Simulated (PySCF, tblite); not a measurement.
# C₅H₈GeO₂: geometry, infrared bands and NMR shifts

Wanted: the infrared bands and NMR shifts of C₅H₈GeO₂ (`C=C/[C]([GeH3])=C/OC=O`), by calculation.

Programs: tblite 0.8.0 and PySCF 2.14.0, with density-fitted response routines of our own. Each step states its level of theory. These are calculated values for one molecule in the gas phase, unless marked as measured. Atoms count from 0, in the outputs and in this text.

## (1) The molecule as given

16 atoms, charge 0, multiplicity 1; geometry from: force field or distance geometry start.

Bonds of the start (Å): C0–C1 1.33, C1–C2 1.47, C2–Ge3 1.92, C2–C4 1.32, C4–O5 1.38, O5–C6 1.38, C6–O7 1.24, C0–H8 1.08, C0–H9 1.08, C1–H10 1.08, Ge3–H11 1.57, Ge3–H12 1.54, Ge3–H13 1.55, C4–H14 1.07, C6–H15 1.09.

## (2) Geometry optimisation with GFN2-xTB

What the job is given:

```
{"job": {"kind": "relax", "xc": "GFN2-xTB", "basis": "xTB"}, "charge": 0, "multiplicity": 1}
C     -2.679000    -0.727000     0.443300
C     -1.553600    -1.043700    -0.198700
C     -0.364700    -0.204900    -0.011200
Ge    -0.372300     1.379000     1.077900
C      0.736500    -0.552400    -0.648200
O      1.833000     0.262600    -0.480500
C      3.079000     0.094500    -1.044400
O      3.269500    -0.882200    -1.787700
H     -2.627600     0.166400     1.051900
H     -3.584100    -1.317600     0.351900
H     -1.540300    -1.934100    -0.814000
H      1.077700     1.541300     1.659300
H     -1.342000     1.188400     2.264400
H     -0.632300     2.662300     0.243200
H      0.794100    -1.407900    -1.281600
H      3.898400     0.784300    -0.837100
```

The run is started by

```
> OMP_NUM_THREADS=1 python probes_run.py task.json out
```

The driver reads the jobs from task.json and runs them one after another.

The program printed:

```text
step      E/eV     max force
  0    -673.60150    4.476
  1    -673.78953    4.623
  2    -673.95571    1.205
  3    -674.02527    0.831
  4    -674.10253    0.735
  5    -674.13782    0.557
  6    -674.16831    0.380
  7    -674.17612    0.286
  8    -674.18431    0.273
  9    -674.19103    0.223
 10    -674.19611    0.180
 11    -674.19931    0.132
 12    -674.20139    0.118
 13    -674.20299    0.130
 14    -674.20499    0.134
 15    -674.20764    0.128
 16    -674.21035    0.126
 17    -674.21227    0.119
 18    -674.21350    0.120
 19    -674.21470    0.100
 20    -674.21604    0.096
 21    -674.21713    0.097
 22    -674.21793    0.073
 23    -674.21864    0.080
 24    -674.21930    0.066
 25    -674.21976    0.049
 26    -674.22000    0.031
 27    -674.22017    0.036
 28    -674.22041    0.047
 29    -674.22074    0.053
 30    -674.22108    0.043
 31    -674.22135    0.038
 32    -674.22157    0.038
 33    -674.22181    0.051
 34    -674.22209    0.063
 35    -674.22236    0.056
 36    -674.22259    0.037
 37    -674.22283    0.040
 38    -674.22309    0.048
 39    -674.22336    0.048
 40    -674.22361    0.042
 41    -674.22385    0.041
 42    -674.22412    0.052
 43    -674.22438    0.044
 44    -674.22455    0.032
 45    -674.22466    0.025
 46    -674.22478    0.026
 47    -674.22495    0.036
 48    -674.22517    0.051
 49    -674.22541    0.054
 50    -674.22559    0.040
 51    -674.22572    0.029
 52    -674.22583    0.027
 53    -674.22592    0.029
 54    -674.22601    0.036
 55    -674.22612    0.040
 56    -674.22629    0.042
 57    -674.22652    0.045
 58    -674.22679    0.045
 59    -674.22710    0.043
 60    -674.22745    0.051
 61    -674.22790    0.066
 62    -674.22841    0.072
 63    -674.22888    0.057
 64    -674.22928    0.050
 65    -674.22971    0.072
 66    -674.23021    0.073
 67    -674.23062    0.047
 68    -674.23082    0.037
 69    -674.23092    0.074
 70    -674.23114    0.036
 71    -674.23139    0.033
 72    -674.23172    0.042
 73    -674.23206    0.038
 74    -674.23228    0.032
 75    -674.23240    0.024
 76    -674.23251    0.028
 77    -674.23264    0.030
 78    -674.23275    0.024
 79    -674.23283    0.024
 80    -674.23289    0.021
 81    -674.23296    0.020
 82    -674.23307    0.026
 83    -674.23321    0.035
 84    -674.23340    0.035
 85    -674.23357    0.027
 86    -674.23370    0.030
 87    -674.23379    0.025
 88    -674.23388    0.025
 89    -674.23398    0.024
 90    -674.23408    0.025
 91    -674.23420    0.026
 92    -674.23430    0.025
 93    -674.23441    0.027
 94    -674.23456    0.034
 95    -674.23479    0.041
 96    -674.23502    0.035
 97    -674.23521    0.041
 98    -674.23536    0.034
 99    -674.23559    0.039
100    -674.23598    0.058
101    -674.23653    0.066
102    -674.23713    0.075
103    -674.23769    0.065
104    -674.23816    0.055
105    -674.23860    0.049
106    -674.23869    0.063
107    -674.23912    0.035
108    -674.23916    0.058
109    -674.23941    0.070
110    -674.23959    0.048
111    -674.23979    0.029
112    -674.24002    0.022
113    -674.24006    0.017
114    -674.24012    0.016
115    -674.24019    0.019
116    -674.24026    0.021
117    -674.24031    0.016
118    -674.24035    0.014
119    -674.24040    0.014
120    -674.24044    0.018
121    -674.24050    0.020
122    -674.24057    0.025
123    -674.24066    0.032
124    -674.24075    0.027
125    -674.24085    0.026
126    -674.24093    0.020
127    -674.24099    0.022
128    -674.24107    0.021
129    -674.24114    0.018
130    -674.24120    0.019
131    -674.24127    0.020
132    -674.24132    0.020
133    -674.24137    0.015
134    -674.24141    0.014
135    -674.24145    0.015
136    -674.24148    0.015
137    -674.24150    0.014
138    -674.24152    0.013
139    -674.24153    0.007
```

The steps of the relaxation: (not every step is listed)

```tsv
step	energy from step 0 (eV)	largest force (eV/Å)
0	0.0000	4.4755
1	-0.1880	4.6231
2	-0.3542	1.2050
3	-0.4238	0.8312
4	-0.5010	0.7353
5	-0.5363	0.5573
6	-0.5668	0.3803
7	-0.5746	0.2856
8	-0.5828	0.2730
20	-0.6145	0.0956
32	-0.6201	0.0385
44	-0.6231	0.0318
56	-0.6248	0.0425
68	-0.6293	0.0371
80	-0.6314	0.0214
92	-0.6328	0.0253
104	-0.6367	0.0550
116	-0.6388	0.0214
128	-0.6396	0.0207
134	-0.6399	0.0145
135	-0.6399	0.0146
136	-0.6400	0.0146
137	-0.6400	0.0142
138	-0.6400	0.0133
139	-0.6400	0.0071
```

Close pairs (by a distance rule), those that changed most:

```tsv
bond	before (Å)	after (Å)	change (Å)
Ge3–H11	1.571	1.491	-0.080
Ge3–H13	1.553	1.491	-0.062
O5–C6	1.378	1.328	-0.050
Ge3–H12	1.544	1.495	-0.049
C6–O7	1.242	1.195	-0.047
C2–Ge3	1.922	1.965	+0.043
C1–C2	1.467	1.446	-0.021
C4–H14	1.066	1.083	+0.017
```

The next job starts from the end point, and lists it.

## (3) Vibrational analysis with GFN2-xTB

What the job is given:

```
{"job": {"kind": "ir", "xc": "GFN2-xTB", "basis": "xTB"}, "charge": 0, "multiplicity": 1}
C     -2.715502    -0.847765     0.476590
C     -1.552802    -1.058252    -0.128976
C     -0.387614    -0.212598     0.006747
Ge    -0.223268     1.410343     1.101997
C      0.734341    -0.507161    -0.654554
O      1.815584     0.330785    -0.478669
C      2.945093     0.083812    -1.131542
O      3.145192    -0.812845    -1.895472
H     -2.869147    -0.002452     1.127773
H     -3.551853    -1.511724     0.342070
H     -1.428584    -1.916966    -0.779143
H      0.869086     1.233312     2.101428
H     -1.475193     1.743978     1.848201
H      0.109489     2.571120     0.227158
H      0.891483    -1.345125    -1.322634
H      3.686096     0.850481    -0.852385
```

The program printed:

```text
mode    cm-1     km/mol
  1      40.8      0.01
  2      58.0      5.71
  3      97.3      1.65
  4     144.2      0.23
  5     167.1      7.00
  6     197.5      4.69
  7     231.9      7.42
  8     300.5      0.48
  9     390.0      7.80
 10     394.9      7.72
 11     471.5     17.38
 12     516.9      9.69
 13     540.8    129.84
 14     586.7     38.29
 15     669.8     16.77
 16     763.1     31.80
 17     779.4    369.42
 18     823.6     22.84
 19     857.7     86.50
 20     864.5     80.29
 21     884.8     13.94
 22     927.0      6.43
 23     981.4      1.84
 24     996.5     19.84
 25    1037.5     26.92
 26    1149.6    462.73
 27    1201.9     67.22
 28    1237.4      0.95
 29    1295.1      0.47
 30    1352.4     14.36
 31    1395.4      3.27
 32    1620.2     10.13
 33    1663.3      2.47
 34    1774.6    796.21
 35    2005.4    122.56
 36    2081.7    343.05
 37    2098.1    432.91
 38    2842.4     73.64
 39    3029.6     36.15
 40    3042.6     29.19
 41    3093.7     14.66
 42    3131.3     38.37
```

The strongest bands and the atoms that carry them (share of the mass-weighted mode):

```tsv
cm⁻¹	km/mol	atoms
541	129.8	H13 28 %, H11 27 %, H12 12 %
779	369.4	H13 34 %, H11 33 %, H12 30 %
858	86.5	H13 43 %, H11 38 %, H12 18 %
1150	462.7	O5 44 %, C6 28 %
1775	796.2	C6 58 %, O7 39 %
2005	122.6	H12 50 %, H13 25 %, H11 25 %
2082	343.1	H12 49 %, H11 25 %, H13 25 %
2098	432.9	H13 49 %, H11 49 %
```

## (4) Nuclear shieldings: PBE0/pcSseg-1

Same as in step 3 but for these lines:

```diff
@@ -1,2 +1,2 @@
-{"job": {"kind": "ir", "xc": "GFN2-xTB", "basis": "xTB"}, "charge": 0, "multiplicity": 1}
+{"job": {"kind": "nmr", "xc": "PBE0", "basis": "pcSseg-1"}, "charge": 0, "multiplicity": 1}
 C     -2.715502    -0.847765     0.476590
```

Method: GIAO PBE0/pcSseg-1 NMR shielding, non-relativistic, gas phase.

The program printed:

```text
coarse grid: 63456 points
cycle   1  E = -2421.6446457349  dE =  6.637e-01  |g| = 1.202e+00  |ddm| = 3.869e+00
cycle   2  E = -2421.2530270048  dE =  3.916e-01  |g| = 1.833e+00  |ddm| = 1.797e+00
cycle   3  E = -2421.7939078406  dE = -5.409e-01  |g| = 4.524e-01  |ddm| = 1.414e+00
cycle   4  E = -2421.8287247981  dE = -3.482e-02  |g| = 1.112e-01  |ddm| = 3.368e-01
cycle   5  E = -2421.8304634562  dE = -1.739e-03  |g| = 3.819e-02  |ddm| = 7.435e-02
cycle   6  E = -2421.8306820759  dE = -2.186e-04  |g| = 7.540e-03  |ddm| = 2.342e-02
cycle   7  E = -2421.8306904019  dE = -8.326e-06  |g| = 2.380e-03  |ddm| = 7.582e-03
final grid: 134472 points
cycle   8  E = -2421.8307399753  dE =  2.742e-06  |g| = 4.202e-03  |ddm| = 6.009e-03
cycle   9  E = -2421.8307297574  dE =  1.022e-05  |g| = 7.819e-03  |ddm| = 1.027e-02
cycle  10  E = -2421.8307441324  dE = -1.438e-05  |g| = 2.627e-04  |ddm| = 6.636e-03
cycle  11  E = -2421.8307441479  dE = -1.542e-08  |g| = 7.838e-05  |ddm| = 2.301e-04
cycle  12  E = -2421.8307441490  dE = -1.173e-09  |g| = 8.529e-06  |ddm| = 5.789e-05
cycle  13  E = -2421.8307441491  dE = -2.910e-11  |g| = 4.653e-06  |ddm| = 1.186e-05
converged SCF energy = -2421.8307441491

GIAO shielding tensors (ppm)
atom      isotropic    diamagn.    paramagn.     s11        s22        s33       span
  0 C       59.484     254.832    -195.348    -48.490     63.485    163.457    211.947
  1 C       45.481     251.370    -205.890    -66.993     49.078    154.358    221.351
  2 C       58.277     264.441    -206.164    -32.243     55.456    151.618    183.861
  3 Ge    1610.991    2755.523   -1144.532   1570.213   1589.335   1673.425    103.212
  4 C       35.547     253.894    -218.347    -75.059     70.683    111.016    186.075
  5 O       65.783     403.253    -337.470    -97.913    100.419    194.842    292.755
  6 C       26.033     242.704    -216.671    -82.106     74.538     85.666    167.772
  7 O     -110.966     400.830    -511.795   -399.270   -237.528    303.901    703.171
  8 H       25.729      32.877      -7.147     22.957     23.350     30.881      7.924
  9 H       26.027      28.370      -2.343     24.051     24.815     29.215      5.164
 10 H       24.878      31.736      -6.858     22.742     24.051     27.841      5.099
 11 H       27.774      29.826      -2.052     20.973     23.154     39.194     18.221
 12 H       27.755      30.251      -2.496     20.304     23.580     39.381     19.078
 13 H       27.789      29.836      -2.047     21.008     23.154     39.207     18.199
 14 H       23.308      35.098     -11.790     19.618     22.052     28.255      8.636
 15 H       23.659      25.465      -1.806     18.789     24.914     27.272      8.484
```

Run time: 52 s. Hardware: 1 thread of Arm Neoverse V1, shared host; peak memory 0.87 GiB.

Shifts follow as δ = σ(reference) − σ, with reference shieldings (ppm) from runs at the same level and on the same kind of geometry: ¹H TMS 31.72, ¹³C TMS 186.9, ¹⁷O H2O 336.1, ⁷³Ge GeMe4 1331. The references are single molecules in the gas phase, so shifts against H2O, NH3, PH3, H3PO4 or CFCl3 are not on the usual liquid scales and can be off by tens of ppm. Atoms listed in one row are averaged.

```tsv
atoms	environment	σ (ppm)	δ (ppm)
C6	ester carbonyl carbon	26.0	160.9
C4	alkene carbon bearing oxygen	35.5	151.4
C1	alkene CH	45.5	141.4
C2	β carbon of an enol-ether or enamine type C=C	58.3	128.6
C0	terminal =CH2 carbon	59.5	127.4
H14	hydrogen on an alkene carbon bearing oxygen	23.31	8.41
H15	hydrogen on an ester carbonyl carbon	23.66	8.06
H10	hydrogen on an alkene CH	24.88	6.84
H8	hydrogen on a terminal =CH2 carbon	25.73	5.99
H9	hydrogen on a terminal =CH2 carbon	26.03	5.69
H11, H12, H13	hydrogen on a germanium bonded to C	27.77	3.94
Ge3	germanium bonded to C, 3 H	1611	-280
O7	ester carbonyl oxygen	-111.0	447.0
O5	ester alkoxy oxygen	65.8	270.3
```

Charges from the same density, by scheme (e):

```tsv
atoms	Mulliken	IAO	Hirshfeld	ESP fit
C0	-0.14	-0.31	-0.10	-0.34
C1	-0.14	-0.13	-0.05	-0.18
C2	-0.53	-0.25	-0.10	-0.10
Ge3	0.42	0.48	0.29	0.33
C4	0.25	0.03	0.02	0.04
O5	-0.44	-0.29	-0.06	-0.29
C6	0.44	0.40	0.18	0.59
O7	-0.39	-0.43	-0.24	-0.49
```

Mayer bond orders: C0–C1 1.92, C1–C2 1.11, C2–Ge3 0.80, C2–C4 1.71, C4–O5 0.88, O5–C6 1.08, C6–O7 1.97.

The fields below are evaluated on a grid from the run's orbitals.

Frontier orbitals at PBE0/pcSseg-1, with the share of their density that lies nearest to each atom:

```tsv
orbital	energy (eV)	lies on
HOMO	-6.84	C0, C4 about 23 % each; C2 17 %; C1 11 %
LUMO	-1.33	C2, C4 about 18 % each; C0, C6 about 14 % each; O7 8 %
```

ELF in a plane through or near 14 of the atoms.

Ten even steps from '0' (0.00) to '9' (1.00):
```
0000000000000000000000000000
0000000000000000000000000000
0000000000000000022000000000
0000000000000111699710000000
0000000000002323999940000000
0000000000013132899920000000
0000010000002376499400000000
0001998005401154241156100000
0007999518950577400999600000
0005999653461567402999300000
0000043857774843846256100000
0000126443525857628528850000
0003784660697314316599993000
0003687880899407995079981000
0001368860599109997017820000
0000012210052007995000000000
0000000000000001541000000000
0000000000000000000000000000
0000000000000000000000000000
0000000000000000000000000000
```
The map spans 12.9 Å across and 9.9 Å up, centred on the molecule. Atoms in the plane (x, y in Å): C0 (2.8, -0.6), C1 (1.6, -1.1), C2 (0.4, -0.2), Ge3 (0.4, 1.8), C4 (-0.8, -0.7), O5 (-1.9, 0.1), C6 (-3.1, -0.3), O7 (-3.4, -1.5), H8 (3.1, 0.4), H9 (3.6, -1.3), H10 (1.3, -2.1), H12 (1.7, 2.4), H14 (-1.1, -1.8), H15 (-3.8, 0.5).

On the surface of density 0.002 e/bohr³ the electrostatic potential runs from -1.37 V near O7 to 1.31 V near H15.

## (5) What came out

| quantity | value |
| --- | --- |
| strongest single infrared mode (GFN2-xTB) | 1775 cm⁻¹, 796 km/mol |
| zero-point energy (GFN2-xTB) | 68.2 kcal/mol |
| ¹³C shifts against TMS (PBE0/pcSseg-1) | 160.9, 151.4, 141.4, 128.6, 127.4 ppm |
| ¹H shifts against TMS (PBE0/pcSseg-1, means over atoms taken as alike) | 8.41, 8.06, 6.84, 5.99, 5.69, 3.94 ppm |
| ⁷³Ge shifts against GeMe4 (PBE0/pcSseg-1) | -280 ppm |
| ¹⁷O shifts against H2O (PBE0/pcSseg-1) | 447.0, 270.3 ppm |
| surface potential, least and greatest | -1.37 V and 1.31 V |

Relaxing lowered the energy by 0.640 eV in 139 steps; the close pair that moved most is Ge3–H11, from 1.571 to 1.491 Å. No mode is imaginary among the 42: a minimum at this level. The strongest single mode, at 1775 cm⁻¹, moves mainly C6 and O7. GFN2-xTB is a fitted tight-binding method: band positions and strengths are rough. Its intensities can rank the bands wrongly. At PBE0/pcSseg-1: Shielding is most anisotropic at O7 (span 703 ppm, paramagnetic term -512 ppm). At PBE0/pcSseg-1, counted by nearest atom on the grid, the HOMO lies on C0, C4 about 23 % each; C2 17 %, the LUMO on C2, C4 about 18 % each; C0, C6 about 14 % each. Spin-orbit coupling is left out, which matters for shieldings and couplings at and beside the heavy atoms.
